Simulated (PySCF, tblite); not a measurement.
# BH7O5Si3: geometry, infrared bands and NMR shifts

What infrared bands and NMR shifts should BH7O5Si3 (`OB(O)[SiH]1O[SiH2]O[SiH2]O1`) show?

The runs use tblite 0.8.0 and PySCF 2.14.0, with density-fitted response routines of our own; the level of theory stands in each step. All values are computed, except where a source is named. Atoms are numbered from 0 throughout.

## (1) The molecule as given

16 atoms, charge 0, multiplicity 1; geometry from: force field or distance geometry start.

Bonds of the start (Å): O0–B1 1.46, B1–O2 1.48, B1–Si3 1.94, Si3–O4 1.73, O4–Si5 1.73, Si5–O6 1.72, O6–Si7 1.72, Si7–O8 1.72, O8–Si3 1.73, O0–H9 0.99, O2–H10 0.99, Si3–H11 1.46, Si5–H12 1.48, Si5–H13 1.47, Si7–H14 1.47, Si7–H15 1.47.

## (2) Geometry optimisation with GFN2-xTB

What the job is given:

```
{"job": {"kind": "relax", "xc": "GFN2-xTB", "basis": "xTB"}, "charge": 0, "multiplicity": 1}
O      3.248700    -0.038900    -1.272000
B      2.368900    -0.354700    -0.150900
O      2.954900    -0.911300     1.088600
Si     0.459200    -0.070400    -0.284000
O     -0.023400     1.029500     0.957000
Si    -1.715200     1.281000     0.719500
O     -2.568200    -0.187300     0.962800
Si    -2.011400    -1.262800    -0.254000
O     -0.333100    -1.591000    -0.056600
H      3.496100     0.907200    -1.120400
H      3.151000    -0.116400     1.639100
H      0.172300     0.467900    -1.611500
H     -2.181800     2.269500     1.717000
H     -1.976400     1.826600    -0.622300
H     -2.758900    -2.524400    -0.137700
H     -2.290200    -0.715500    -1.585800
```

Run with:

```bash
$ OMP_NUM_THREADS=1 python probes_run.py task.json out
```

The driver reads the jobs from task.json and runs them one after another.

Output:

```text
step      E/eV     max force
  0    -833.30812    3.455
  1    -834.08078    2.387
  2    -834.55209    1.677
  3    -834.64209    0.823
  4    -834.72463    0.693
  5    -834.76424    0.743
  6    -834.86737    0.958
  7    -834.97173    1.204
  8    -835.11046    1.509
  9    -835.21817    1.097
 10    -835.35144    0.767
 11    -835.47263    0.907
 12    -835.59438    1.224
 13    -835.62265    2.376
 14    -835.76287    0.622
 15    -835.81390    0.525
 16    -835.87387    0.572
 17    -835.91112    0.694
 18    -835.98866    1.420
 19    -836.04071    0.584
 20    -836.09813    0.609
 21    -836.14666    0.630
 22    -836.19636    0.555
 23    -836.24808    0.849
 24    -836.26885    1.306
 25    -836.30597    0.515
 26    -836.32170    0.414
 27    -836.33789    0.380
 28    -836.35184    0.319
 29    -836.36404    0.330
 30    -836.37849    0.289
 31    -836.38932    0.227
 32    -836.39742    0.252
 33    -836.40580    0.310
 34    -836.41814    0.362
 35    -836.43889    0.397
 36    -836.46507    0.483
 37    -836.48543    0.630
 38    -836.49928    0.553
 39    -836.51818    0.386
 40    -836.53251    0.245
 41    -836.54220    0.275
 42    -836.54723    0.258
 43    -836.55176    0.174
 44    -836.55916    0.190
 45    -836.56741    0.208
 46    -836.57261    0.151
 47    -836.57628    0.173
 48    -836.57947    0.157
 49    -836.58290    0.127
 50    -836.58631    0.154
 51    -836.58919    0.109
 52    -836.59164    0.113
 53    -836.59419    0.121
 54    -836.59644    0.114
 55    -836.59803    0.083
 56    -836.59905    0.067
 57    -836.60018    0.102
 58    -836.60179    0.105
 59    -836.60406    0.097
 60    -836.60613    0.124
 61    -836.60789    0.134
 62    -836.60961    0.115
 63    -836.61180    0.133
 64    -836.61461    0.145
 65    -836.61752    0.128
 66    -836.61985    0.148
 67    -836.62187    0.154
 68    -836.62418    0.141
 69    -836.62693    0.134
 70    -836.62925    0.147
 71    -836.63103    0.088
 72    -836.63209    0.065
 73    -836.63302    0.061
 74    -836.63358    0.061
 75    -836.63488    0.104
 76    -836.63611    0.113
 77    -836.63745    0.088
 78    -836.63848    0.066
 79    -836.63926    0.054
 80    -836.63984    0.074
 81    -836.64043    0.057
 82    -836.64102    0.060
 83    -836.64166    0.076
 84    -836.64229    0.077
 85    -836.64288    0.057
 86    -836.64318    0.047
 87    -836.64341    0.036
 88    -836.64360    0.034
 89    -836.64386    0.046
 90    -836.64420    0.062
 91    -836.64451    0.040
 92    -836.64470    0.031
 93    -836.64480    0.026
 94    -836.64488    0.027
 95    -836.64499    0.028
 96    -836.64512    0.028
 97    -836.64525    0.025
 98    -836.64534    0.022
 99    -836.64540    0.020
100    -836.64544    0.015
101    -836.64546    0.010
102    -836.64549    0.012
103    -836.64553    0.016
104    -836.64559    0.018
105    -836.64565    0.018
106    -836.64570    0.016
107    -836.64574    0.013
108    -836.64578    0.014
109    -836.64582    0.018
110    -836.64587    0.019
111    -836.64592    0.014
112    -836.64595    0.014
113    -836.64598    0.013
114    -836.64601    0.024
115    -836.64606    0.030
116    -836.64612    0.029
117    -836.64618    0.015
118    -836.64621    0.008
```

Hardware: 1 thread of Arm Neoverse N1, shared host.

The steps of the relaxation: (not every step is listed)

| step | energy from step 0 (eV) | largest force (eV/Å) |
| --- | --- | --- |
| 0 | 0.0000 | 3.4552 |
| 1 | -0.7727 | 2.3873 |
| 2 | -1.2440 | 1.6769 |
| 3 | -1.3340 | 0.8234 |
| 4 | -1.4165 | 0.6927 |
| 5 | -1.4561 | 0.7426 |
| 6 | -1.5593 | 0.9582 |
| 7 | -1.6636 | 1.2040 |
| 8 | -1.8023 | 1.5086 |
| 18 | -2.6805 | 1.4198 |
| 28 | -3.0437 | 0.3192 |
| 38 | -3.1912 | 0.5531 |
| 48 | -3.2713 | 0.1569 |
| 58 | -3.2937 | 0.1047 |
| 68 | -3.3161 | 0.1411 |
| 78 | -3.3304 | 0.0660 |
| 88 | -3.3355 | 0.0337 |
| 98 | -3.3372 | 0.0220 |
| 108 | -3.3377 | 0.0136 |
| 113 | -3.3379 | 0.0132 |
| 114 | -3.3379 | 0.0241 |
| 115 | -3.3379 | 0.0305 |
| 116 | -3.3380 | 0.0288 |
| 117 | -3.3381 | 0.0154 |
| 118 | -3.3381 | 0.0079 |

Close pairs (by a distance rule), those that changed most:

```
  bond  before (Å)  after (Å)  change (Å)
 B1–O2       1.480      1.362      -0.118
 O0–B1       1.460      1.349      -0.111
O4–Si5       1.727      1.620      -0.107
Si7–O8       1.721      1.620      -0.102
O6–Si7       1.717      1.625      -0.091
Si5–O6       1.715      1.626      -0.090
Si3–O8       1.730      1.648      -0.082
Si3–O4       1.727      1.648      -0.079
```

The end geometry stands in the next job.

## (3) Harmonic vibrations with GFN2-xTB

What the job is given:

```
{"job": {"kind": "ir", "xc": "GFN2-xTB", "basis": "xTB"}, "charge": 0, "multiplicity": 1}
O      3.367080     0.154140    -0.955063
B      2.298688    -0.070798    -0.162569
O      2.569180    -0.556847     1.080592
Si     0.515100     0.301171    -0.889516
O     -0.250954     1.410631     0.057836
Si    -1.715858     1.403955     0.749721
O     -2.358295    -0.084153     0.626723
Si    -1.848076    -1.384582    -0.204102
O     -0.380520    -1.080454    -0.818399
H      4.212243    -0.057945    -0.547756
H      1.821525    -0.722939     1.652349
H      0.288523     0.790101    -2.253726
H     -1.496918     1.634843     2.170268
H     -2.583615     2.308583     0.012979
H     -1.668545    -2.448838     0.773464
H     -2.777156    -1.587925    -1.304212
```

Output:

```text
mode    cm-1     km/mol
  1     -12.0      1.35
  2      34.5      0.20
  3      61.4      0.08
  4     106.9      2.97
  5     111.7      0.02
  6     146.4     22.69
  7     214.3      4.69
  8     263.9     23.02
  9     308.3     34.92
 10     377.9     15.98
 11     418.0     12.03
 12     444.7      3.83
 13     561.9     62.67
 14     568.4     36.73
 15     581.4     16.95
 16     584.0      2.02
 17     586.5      6.55
 18     602.9    234.24
 19     615.7      1.35
 20     637.2     31.44
 21     638.6     16.64
 22     640.1     18.33
 23     678.6    177.59
 24     739.2    441.32
 25     768.0    692.83
 26     783.6     36.18
 27     789.7    114.73
 28     816.0    214.02
 29     923.9     35.71
 30     961.1    168.69
 31     976.1    217.24
 32    1030.2    680.77
 33    1037.0    633.18
 34    1222.7    393.11
 35    1270.6    167.44
 36    2229.9    299.44
 37    2306.3     71.88
 38    2315.0    726.15
 39    2332.1    198.31
 40    2337.8    200.17
 41    3544.4     10.33
 42    3647.2     13.81
```

Hardware: 1 thread of Arm Neoverse N1, shared host.

Which atoms move in the most intense modes:

```
cm⁻¹  km/mol                                   atoms
 603   234.2  H14 19 %, H12 19 %, H15 14 %, H13 14 %
 739   441.3                      H11 72 %, Si3 17 %
 768   692.8  H13 15 %, H12 14 %, H15 14 %, H14 14 %
1030   680.8                        O4 36 %, O8 35 %
1037   633.2                                 O6 61 %
1223   393.1                        B1 66 %, O2 21 %
2230   299.4                                H11 96 %
2315   726.1            H12 57 %, H14 22 %, H13 13 %
```

## (4) NMR shieldings: PBE0/pcSseg-1

Settings changed since step 3:

```diff
@@ -1,2 +1,2 @@
-{"job": {"kind": "ir", "xc": "GFN2-xTB", "basis": "xTB"}, "charge": 0, "multiplicity": 1}
+{"job": {"kind": "nmr", "xc": "PBE0", "basis": "pcSseg-1"}, "charge": 0, "multiplicity": 1}
 O      3.367080     0.154140    -0.955063
```

Level: GIAO PBE0/pcSseg-1 NMR shielding, non-relativistic, gas phase.

Output:

```text
coarse grid: 15728 points
cycle   1  E = -1272.6860622912  dE =  1.651e+00  |g| = 1.457e+00  |ddm| = 3.928e+00
cycle   2  E = -1272.2259588672  dE =  4.601e-01  |g| = 2.153e+00  |ddm| = 2.698e+00
cycle   3  E = -1273.0473387806  dE = -8.214e-01  |g| = 9.725e-02  |ddm| = 1.848e+00
cycle   4  E = -1273.0489847146  dE = -1.646e-03  |g| = 4.532e-02  |ddm| = 1.384e-01
cycle   5  E = -1273.0493412648  dE = -3.566e-04  |g| = 1.555e-02  |ddm| = 4.297e-02
cycle   6  E = -1273.0493805230  dE = -3.926e-05  |g| = 2.570e-03  |ddm| = 9.482e-03
cycle   7  E = -1273.0493817055  dE = -1.183e-06  |g| = 1.022e-03  |ddm| = 2.757e-03
final grid: 140632 points
cycle   8  E = -1273.1481680723  dE = -2.316e-05  |g| = 1.226e-02  |ddm| = 1.892e-02
cycle   9  E = -1273.1481390653  dE =  2.901e-05  |g| = 1.790e-02  |ddm| = 2.010e-02
cycle  10  E = -1273.1481928764  dE = -5.381e-05  |g| = 4.251e-04  |ddm| = 1.218e-02
cycle  11  E = -1273.1481929089  dE = -3.252e-08  |g| = 1.992e-04  |ddm| = 5.135e-04
cycle  12  E = -1273.1481929158  dE = -6.924e-09  |g| = 7.141e-05  |ddm| = 1.513e-04
cycle  13  E = -1273.1481929167  dE = -8.595e-10  |g| = 1.465e-05  |ddm| = 5.716e-05
converged SCF energy = -1273.1481929167

GIAO shielding tensors (ppm)
atom      isotropic    diamagn.    paramagn.     s11        s22        s33       span
  0 O      189.520     384.103    -194.583     62.134    232.903    273.522    211.388
  1 B       74.586     202.083    -127.497     61.021     63.724     99.012     37.990
  2 O      195.009     389.170    -194.161     47.441    260.800    276.786    229.345
  3 Si     374.273     882.377    -508.104    341.051    364.897    416.872     75.821
  4 O      245.370     405.539    -160.169    186.622    218.595    330.892    144.270
  5 Si     389.857     881.846    -491.989    377.368    383.715    408.489     31.121
  6 O      248.626     403.838    -155.212    192.115    223.403    330.360    138.245
  7 Si     390.044     881.908    -491.864    377.520    383.939    408.673     31.153
  8 O      245.062     405.721    -160.658    185.733    218.011    331.444    145.711
  9 H       26.839      28.987      -2.148     21.979     22.714     35.825     13.847
 10 H       26.821      36.203      -9.381     20.992     24.908     34.563     13.571
 11 H       26.233      30.162      -3.928     23.204     23.829     31.667      8.463
 12 H       26.560      30.404      -3.844     23.270     24.074     32.334      9.064
 13 H       26.460      29.113      -2.653     23.023     23.914     32.442      9.419
 14 H       26.549      30.528      -3.979     23.259     24.103     32.285      9.026
 15 H       26.471      29.138      -2.667     23.032     23.908     32.474      9.442
```

Run time: 69 s. Hardware: 1 thread of Arm Neoverse N1, shared host; peak memory 0.95 GiB.

The references, computed at this level on geometries of the same kind, shield at (ppm): 1H TMS 31.72, 29Si TMS 349.2, 17O H2O 336.1, 11B BF3·OEt2 100.1. Their shielding less the atom's gives the shift. The references are single molecules in the gas phase, so shifts against H2O, NH3, PH3, H3PO4 or CFCl3 are not on the usual liquid scales and can be off by tens of ppm. Atoms listed in one row are averaged.

```
   atoms                                                   environment  σ (ppm)  δ (ppm)
     H11  hydrogen on a silicon bonded to B, 2 O, in a 6-membered ring    26.23     5.48
H13, H15     hydrogen on a silicon bonded to 2 O, in a 6-membered ring    26.47     5.25
H12, H14     hydrogen on a silicon bonded to 2 O, in a 6-membered ring    26.55     5.16
 H9, H10                             hydrogen on an oxygen bonded to B    26.83     4.89
  O0, O2                                         oxygen bonded to B, H    192.3    143.8
  O4, O8                   oxygen bonded to 2 Si, in a 6-membered ring    245.2     90.9
      O6                   oxygen bonded to 2 Si, in a 6-membered ring    248.6     87.5
      B1                                       boron bonded to 2 O, Si     74.6     25.5
     Si3             silicon bonded to B, 2 O, H, in a 6-membered ring    374.3    -25.1
Si5, Si7              silicon bonded to 2 O, 2 H, in a 6-membered ring    390.0    -40.8
```

The run also stored atomic charges by several schemes (e):

| atoms | Mulliken | IAO | Hirshfeld | ESP fit |
| --- | --- | --- | --- | --- |
| O0, O2 | -0.40 | -0.53 | -0.25 | -0.71 |
| B1 | 0.24 | 0.23 | 0.16 | 0.50 |
| Si3 | 1.00 | 1.17 | 0.41 | 0.75 |
| O4, O8 | -0.76 | -0.89 | -0.32 | -0.60 |
| Si5, Si7 | 1.02 | 1.22 | 0.46 | 0.83 |
| O6 | -0.74 | -0.90 | -0.31 | -0.56 |

Mayer bond orders: O0–B1 1.24, B1–O2 1.18, B1–Si3 0.93, Si3–O4 0.89, O4–Si5 0.96, Si5–O6 0.94, O6–Si7 0.94, Si7–O8 0.96, O8–Si3 0.89.

Ring of atoms Si3, O4, Si5, O6, Si7, O8: NICS(0) -1.9, NICS(1) 0.3, NICS(1)zz 3.2 ppm (means of both faces).

## (5) Outcome

```
                                                                quantity                       value
                               strongest single infrared mode (GFN2-xTB)       2315 cm⁻¹, 726 km/mol
                                            zero-point energy (GFN2-xTB)               56.1 kcal/mol
  1H shifts against TMS (PBE0/pcSseg-1, means over atoms taken as alike)  5.48, 5.25, 5.16, 4.89 ppm
 17O shifts against H2O (PBE0/pcSseg-1, means over atoms taken as alike)       143.8, 90.9, 87.5 ppm
                             11B shifts against BF3·OEt2 (PBE0/pcSseg-1)                    25.5 ppm
29Si shifts against TMS (PBE0/pcSseg-1, means over atoms taken as alike)            -25.1, -40.8 ppm
```

In words: Relaxing lowered the energy by 3.338 eV in 118 steps; the close pair that moved most is B1–O2, from 1.480 to 1.362 Å. The lowest mode is slightly imaginary (12i cm⁻¹), a soft motion within the noise of the Hessian, so the minimum is not strictly shown. The strongest single mode, at 2315 cm⁻¹, moves mainly H12. GFN2-xTB is a fitted tight-binding method: band positions and strengths are rough. Its intensities can rank the bands wrongly. At PBE0/pcSseg-1: Shielding is most anisotropic at O0, O2 (span 220 ppm, paramagnetic term -194 ppm).
